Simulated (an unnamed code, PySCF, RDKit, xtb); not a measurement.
# AlSi2H6OF: a search for the lowest isomer

Task: start from the formula AlSi2H6OF, draw up candidate structures, narrow them down in stages, and characterise the one that lies lowest at 298.15 K.

Plan: many cheap relaxations first (GFN2-xTB), then density-functional screening, relaxation at PBE0-D3(BJ)/def2-SVP, vibrations and a final energy. The numbers are computed, not measured.

7 further runs of the same task are left out: 7 set aside as unsound or not needed.

## (1) Candidates

All bonding patterns within simple valence rules are listed by program: one Lewis structure each, at most two rings and one unusual centre or charged pair. O–O, O–halogen and N–halogen bonds and N–N–N chains are not drawn. That gives 105 candidates.

c002 [OH2+][SiH-][AlH][SiH2]F; c016 O[SiH2][Si@H](F)[AlH2]; c034 [OH2+][Al@H-]1[SiH2][Si@@H]1F; c049 [F][Al]([SiH3])[OH+][SiH2-]; c053 [F][AlH2-]/[O+]=[SiH]\[SiH3]; c062 F[Si@@H]1[OH+][Al@@H-]1[SiH3]; c082 F[Si-]([SiH3])[OH+][AlH2]; c083 F/[Si]([SiH3])=[O+]\[AlH3-]; c092 [F][Al@H-]([SiH2+])[O][SiH3]; c098 F[Si@@H]1[AlH2-][OH+][SiH2]1; c120 F[SiH-][O+]([AlH2])[SiH3]; c127 [F][AlH][OH+][SiH-][SiH3]; c129 [F][AlH2-]/[O+]=[SiH]/[SiH3]; c148 F[SiH-][OH+][SiH2][AlH2]; c162 O[Si@H](F)[AlH][SiH3]; c177 O[SiH2][Al]([F])[SiH3]; c181 [OH2+][Si-]([SiH3])[AlH][F]; c186 [OH][Al]([SiH3])[SiH2]F; c188 [OH][Al@H-]([SiH2+])[SiH2]F; c191 [F][AlH2-][OH+][SiH]=[SiH2]; c209 [OH2+][SiH-][SiH2][AlH][F]; c216 F[SiH2][AlH][OH+][SiH2-]; c222 F/[SiH]=[SiH]\[OH+][AlH3-]; c236 O[Si@H](F)[SiH2][AlH2]; c241 F[SiH2][O][AlH2-][SiH2+]; c244 [F][AlH][SiH-][OH+][SiH3]; c267 F[SiH2][Al@@H-]1[OH+][SiH2]1; c283 F[SiH2][SiH-][OH+][AlH2]; c291 F[Si@H]([AlH2])O[SiH3]; c298 [F][Al@H-]1[OH+][Si@@H]1[SiH3]; c300 [OH][Al@H-]([SiH3])[SiH+]F; c310 [OH][AlH2-][SiH+][SiH2]F; c326 [OH2+][Si-]([AlH2])[SiH2]F; c340 [F][AlH][O+]([SiH2-])[SiH3]; c348 F[SiH2][AlH2-][O+]=[SiH2]; c350 O[SiH2][SiH2][AlH][F]; c352 [OH2+][AlH2-]/[SiH]=[SiH]/F; c355 [F][AlH2-][SiH+]O[SiH3]; c356 [F][AlH2-][O+]1[SiH2][SiH2]1; c361 F[SiH2][O+]1[AlH2-][SiH2]1; and 65 more.

Candidates are built by distance geometry, with a force field where one applies, in up to four conformers (letters a to d). 10 starts with atoms placed at random are added, to find patterns that the rules miss.

## (2) First filter: tight binding

All 193 starts are relaxed the same way. One of them, c177b (enumerated, embedded by distance geometry and UFF), in full:

start.xyz

```xyz
11
c177b
Al     0.180112    -0.541068     0.986866
F      0.113118    -1.177194     2.605197
O      0.111014    -2.113475    -1.983830
Si     1.217651    -1.768638    -0.769322
Si    -0.754520     1.563231     0.431566
H     -0.176693    -1.216435    -2.364323
H      1.681251    -3.049892    -0.247114
H      2.338159    -1.025998    -1.352160
H     -0.128036     2.613846     1.261669
H     -0.592976     1.811669    -0.972105
H     -2.241119     1.510653     0.766671
```

Started as:

```console
xtb start.xyz --gfn 2 --opt
```

The log of the run, cut to the lines that bear on the results:

```text
* xtb version 6.7.1
[...]
          :  # basis functions                  44          :
[...]
          :  # electrons                        30          :
[...]
          :  Hamiltonian                  GFN2-xTB          :
[...]
          :  net charge                          0          :
          :  unpaired electrons                  0          :
[...]
   *** convergence criteria satisfied after 13 iterations ***
[...]
   *** GEOMETRY OPTIMIZATION CONVERGED AFTER 103 ITERATIONS ***
[...]
   *** convergence criteria satisfied after 3 iterations ***
[...]
         ::                     SUMMARY                     ::
         :::::::::::::::::::::::::::::::::::::::::::::::::::::
         :: total energy             -16.521357290754 Eh    ::
         :: gradient norm              0.001504145384 Eh/a0 ::
         :: HOMO-LUMO gap              2.582971729808 eV    ::
         ::.................................................::
         :: SCC energy               -16.611742179960 Eh    ::
         :: -> isotropic ES            0.084063032637 Eh    ::
         :: -> anisotropic ES         -0.004490266000 Eh    ::
         :: -> anisotropic XC         -0.010545862004 Eh    ::
         :: -> dispersion             -0.006944442597 Eh    ::
         :: repulsion energy           0.090384889205 Eh    ::
         :: add. restraining           0.000000000000 Eh    ::
         :: total charge              -0.000000000000 e     ::
         :::::::::::::::::::::::::::::::::::::::::::::::::::::
[...]
        15        2.0000           -0.3444717              -9.3736 (HOMO)
        16                         -0.2495493              -6.7906 (LUMO)
[...]
          | TOTAL ENERGY              -16.521357290754 Eh   |
          | GRADIENT NORM               0.001504145384 Eh/α |
          | HOMO-LUMO GAP               2.582971729808 eV   |
           -------------------------------------------------
[...]
```

Hardware: 2 threads of Intel Xeon 6975P-C (Granite Rapids), shared host.

## (3) The minima found

192 of the 193 relaxations converged; 35 ended on a minimum already found. 157 distinct structures remain, the lowest 22 here:

```csv
label,start,SMILES after,spin,energy (kcal/mol),note
c340a,drawn,[F][AlH]([SiH2])[O][SiH3] ‡,singlet,0.0,bonds changed
c822a,drawn,[F][Al]([SiH3])[O][SiH3],singlet,0.7,
c355b,drawn,[F][AlH2][SiH][O][SiH3] ‡,singlet,4.4,
c849b,drawn,[F][AlH][O][SiH2][SiH3],singlet,4.8,
c849a,drawn,[F][AlH][O][SiH2][SiH3],singlet,5.0,
c355a,drawn,[F][AlH2][SiH][O][SiH3] ‡,singlet,5.6,
c858b,drawn,[F][AlH][SiH2]O[SiH3],singlet,13.5,
c129a,drawn,[F][AlH2-]/[O+]=[SiH]/[SiH3],singlet,14.4,
c129b,drawn,[F][AlH2-]/[O+]=[SiH]/[SiH3],singlet,14.6,
c053a,drawn,[F][AlH2-]/[O+]=[SiH]\[SiH3],singlet,14.6,
c361b,drawn,[F][SiH2][O][AlH2][SiH2] ‡,singlet,14.7,bonds changed
c361a,drawn,[F][SiH2][O][AlH2][SiH2] ‡,singlet,14.7,bonds changed
c120b,drawn,[F][SiH][AlH2][O][SiH3] ‡,singlet,15.3,bonds changed
c701b,drawn,[F][SiH][AlH2][O][SiH3] ‡,singlet,15.4,bonds changed
c618a,drawn,[F][Si]1[AlH3][O]1[SiH3] ‡,singlet,15.7,bonds changed
c053b,drawn,[F][AlH2-]/[O+]=[SiH]\[SiH3],singlet,16.1,
c241b,drawn,[F][SiH2][O][AlH2][SiH2] ‡,singlet,16.2,
c803a,drawn,F[SiH2][SiH2][O][AlH2],singlet,16.3,
c862b,drawn,F[Si@H]([SiH3])[O][AlH2],singlet,17.1,
c862a,drawn,F[Si@H]([SiH3])[O][AlH2],singlet,17.4,
c744b,drawn,F[SiH2][O][AlH][SiH3],singlet,17.7,bonds changed
c405b,drawn,F[SiH2][O][AlH][SiH3],singlet,17.8,
```

‡ marks the bonded skeleton alone, with all bonds drawn single: no Lewis structure was assigned that passes a check against the bond lengths.

## (4) Single points on the low minima

A choice of the minima (the low ones first, few conformers of a pattern, up to a cap) and the lowest that fell apart get a single point at r2SCAN-D4/def2-SVP on the tight-binding geometry, and one at HF/STO-3G for comparison. The lowest singlets are also tried as triplets at the same geometry (label ending in t). Within 40 kcal/mol but not screened, among others: c241b, c803a, c862b, c862a, c744b, c405b, c706a, c405a, c356a, c572b and 9 more. The first, c340a:

input.yaml

```yaml
crystal:
  periodic: [false, false, false]
  atoms:
    - {symbol: Al, position_ang: [1.673062, 0.667018, -0.169362]}
    - {symbol: F, position_ang: [1.601769, 0.763018, -1.820991]}
    - {symbol: O, position_ang: [0.266430, -0.062249, 0.617778]}
    - {symbol: Si, position_ang: [0.323244, 2.037955, 1.298811]}
    - {symbol: Si, position_ang: [-0.803379, -1.216585, 1.044702]}
    - {symbol: H, position_ang: [2.994165, 0.112766, 0.358784]}
    - {symbol: H, position_ang: [0.267720, 1.719897, 2.745467]}
    - {symbol: H, position_ang: [-1.120415, 2.332046, 1.112830]}
    - {symbol: H, position_ang: [-0.763668, -2.248585, 0.016758]}
    - {symbol: H, position_ang: [-2.094104, -0.533229, 1.110679]}
    - {symbol: H, position_ang: [-0.376842, -1.700400, 2.356175]}
basis:
  gaussian:
    orbitals: def2-SVP
hamiltonian:
  xc: {name: r2SCAN}
  dispersion: d4
scf:
  lower_state_search: off
output:
  orbitals: {seedname: orbitals}
```

Started as:

```console
dft run input.yaml --threads 2 --pin off --max-ram 4350MiB --events-out events.jsonl --progress --plain --runs-dir runs
```

The log of the run, cut to the lines that bear on the results:

```text
Warning: RAYON_NUM_THREADS=2 ignored (pool sized by the plan → 2); use --threads N
Functional definition: r2SCAN
  name "r2SCAN"
[...]
1224 factors; their error is unknown
[...]
mean field -27201.58182005 eV, -999.6396939924 hartree, gradient 2.8e-6 eV, S^2 0.000000; 0 other end points of the search recorded, 0 dependent functions left out
reference -27201.58183351 eV, -999.6396944872 hartree; 32, 32 occupied and 80, 80 virtual orbitals, 1224 factors
Total energy: -27201.65120089 eV, -999.6422436914 hartree
Checks for a lower state left out: stability, starts, cluster_reference, orbital_swaps, neighbouring_geometries, increment
```

It took 1.2 s on 2 threads of Intel Xeon 6975P-C (Granite Rapids), shared host.

Relative energies in kcal/mol, each column from its lowest structure that stays in one piece:

```csv
label,SMILES,spin,GFN2-xTB,HF/STO-3G,r2SCAN-D4/def2-SVP
c822a,[F][Al]([SiH3])[O][SiH3],singlet,0.7,0.0,0.0
c849a,[F][AlH][O][SiH2][SiH3],singlet,5.0,1.4,5.9
c849b,[F][AlH][O][SiH2][SiH3],singlet,4.8,1.4,6.2
c858b,[F][AlH][SiH2]O[SiH3],singlet,13.5,28.7,27.6
c340a,[F][AlH]([SiH2])[O][SiH3] ‡,singlet,0.0,33.4,28.9
c120b,[F][SiH][AlH2][O][SiH3] ‡,singlet,15.3,46.1,46.6
c701b,[F][SiH][AlH2][O][SiH3] ‡,singlet,15.4,46.6,47.1
c129a,[F][AlH2-]/[O+]=[SiH]/[SiH3],singlet,14.4,55.5,47.2
c053a,[F][AlH2-]/[O+]=[SiH]\[SiH3],singlet,14.6,58.4,51.9
c129b,[F][AlH2-]/[O+]=[SiH]/[SiH3],singlet,14.6,58.6,52.6
c361a,[F][SiH2][O][AlH2][SiH2] ‡,singlet,14.7,74.2,54.1
c361b,[F][SiH2][O][AlH2][SiH2] ‡,singlet,14.7,74.1,54.3
c053b,[F][AlH2-]/[O+]=[SiH]\[SiH3],singlet,16.1,60.2,55.1
c355b,[F][AlH2][SiH][O][SiH3] ‡,singlet,4.4,59.0,56.1
c355a,[F][AlH2][SiH][O][SiH3] ‡,singlet,5.6,59.3,57.1
c146,[F][Al]1[SiH2][O][SiH2]1.[H][H] ‡,singlet,53.0,100.1,58.3
c618a,[F][Si]1[AlH3][O]1[SiH3] ‡,singlet,15.7,45.9,59.0
c822at,[F][Al]([SiH3])[O][SiH3],triplet,–,–,112.6
c849at,[F][AlH][O][SiH2][SiH3],triplet,–,–,133.3
```

‡ marks the bonded skeleton alone, with all bonds drawn single: no Lewis structure was assigned that passes a check against the bond lengths.

Measured from c822a, GFN2-xTB misplaces c355b by 52 kcal/mol against r2SCAN-D4/def2-SVP, so minima dropped on its energies alone could hide the lowest isomer.

## (5) A second chance for lost patterns

Some ordinary bonding patterns rearranged or fell apart under GFN2-xTB. Their starts are relaxed at r2SCAN-D4/def2-SVP instead (label ending in r). The first, c162ar:

input.yaml

```yaml
crystal:
  periodic: [false, false, false]
  atoms:
    - symbol: Al
      position_ang: [0.388287, 0.835237, 0.038954]
    - symbol: F
      position_ang: [-0.598892, -0.287790, 3.037535]
    - symbol: O
      position_ang: [1.731101, 1.264603, 3.024291]
    - symbol: Si
      position_ang: [0.150368, 1.070517, 2.334329]
    - symbol: Si
      position_ang: [-0.433651, -1.180661, -0.963931]
    - symbol: H
      position_ang: [2.201356, 0.450809, 2.886078]
    - symbol: H
      position_ang: [-0.655118, 2.314047, 2.641872]
    - symbol: H
      position_ang: [1.064364, 1.976864, -0.816495]
    - symbol: H
      position_ang: [-0.209927, -1.060488, -2.407554]
    - symbol: H
      position_ang: [-1.888913, -1.271612, -0.735491]
    - symbol: H
      position_ang: [0.235321, -2.312120, -0.413717]
basis:
  gaussian:
    orbitals: def2-SVP
magnetization:
  spin_polarized: false
hamiltonian:
  xc: {name: r2SCAN}
  dispersion: d4
scf:
  lower_state_search: "off"
relax:
  f_tol: 0.01
output: {orbitals: {seedname: orbitals}}
```

Started as:

```console
dft run input.yaml --threads 2 --pin off --max-ram 4350MiB --events-out events.jsonl --progress --plain --runs-dir runs
```

The log of the run, cut to the lines that bear on the results:

```text
Warning: RAYON_NUM_THREADS=2 ignored (pool sized by the plan → 2); use --threads N
[...]
[... 2 set-up lines as earlier in the session ...]
[...]
1224 factors; their error is unknown
[...]
mean field -27200.08583993 eV, -999.5847177372 hartree, gradient 4.7e-6 eV, S^2 0.000000; 0 other end points of the search recorded, 0 dependent functions left out
[...]
reference -27200.08585275 eV, -999.5847182081 hartree; 32, 32 occupied and 80, 80 virtual orbitals, 1224 factors
[...]
Atom 7 at    -0.358579     2.372717    -1.036387 Å, force     0.000062     0.001900    -0.001268 eV/Å
Atom 8 at     0.489643    -1.336613    -2.261715 Å, force    -0.002006    -0.000120     0.004660 eV/Å
Atom 9 at    -1.477723    -1.708590    -0.903601 Å, force     0.004817     0.001502    -0.000216 eV/Å
Atom 10 at     0.708656    -2.063140     0.034364 Å, force    -0.003004     0.002763    -0.002519 eV/Å
Dipole moment:     0.116678    -0.038401    -0.315411 e Å
Checks for a lower state left out: stability, starts, cluster_reference, orbital_swaps, neighbouring_geometries, increment
```

It took 50 s on 2 threads of Intel Xeon 6975P-C (Granite Rapids), shared host.

Energies at r2SCAN-D4/def2-SVP after that relaxation, from the lowest structure of the screen (which was not relaxed at this level):

| label | SMILES | spin | energy (kcal/mol) |
| --- | --- | --- | --- |
| c162ar | O[Si@H](F)[AlH][SiH3] | singlet | 51.9 |
| c236ar | [OH][SiH]1[F][AlH2][SiH2]1 ‡ | singlet | 37.4 |
| c623ar | [OH][SiH]1[AlH2][F][SiH2]1 ‡ | singlet | 50.1 |
| c661ar | O[Si@](F)([AlH2])[SiH3] | singlet | 55.6 |
| c812ar | O[SiH2][AlH][SiH2]F | singlet | 62.4 |

‡ marks the bonded skeleton alone, with all bonds drawn single: no Lewis structure was assigned that passes a check against the bond lengths.

(Part 1 of 3 ends here.)
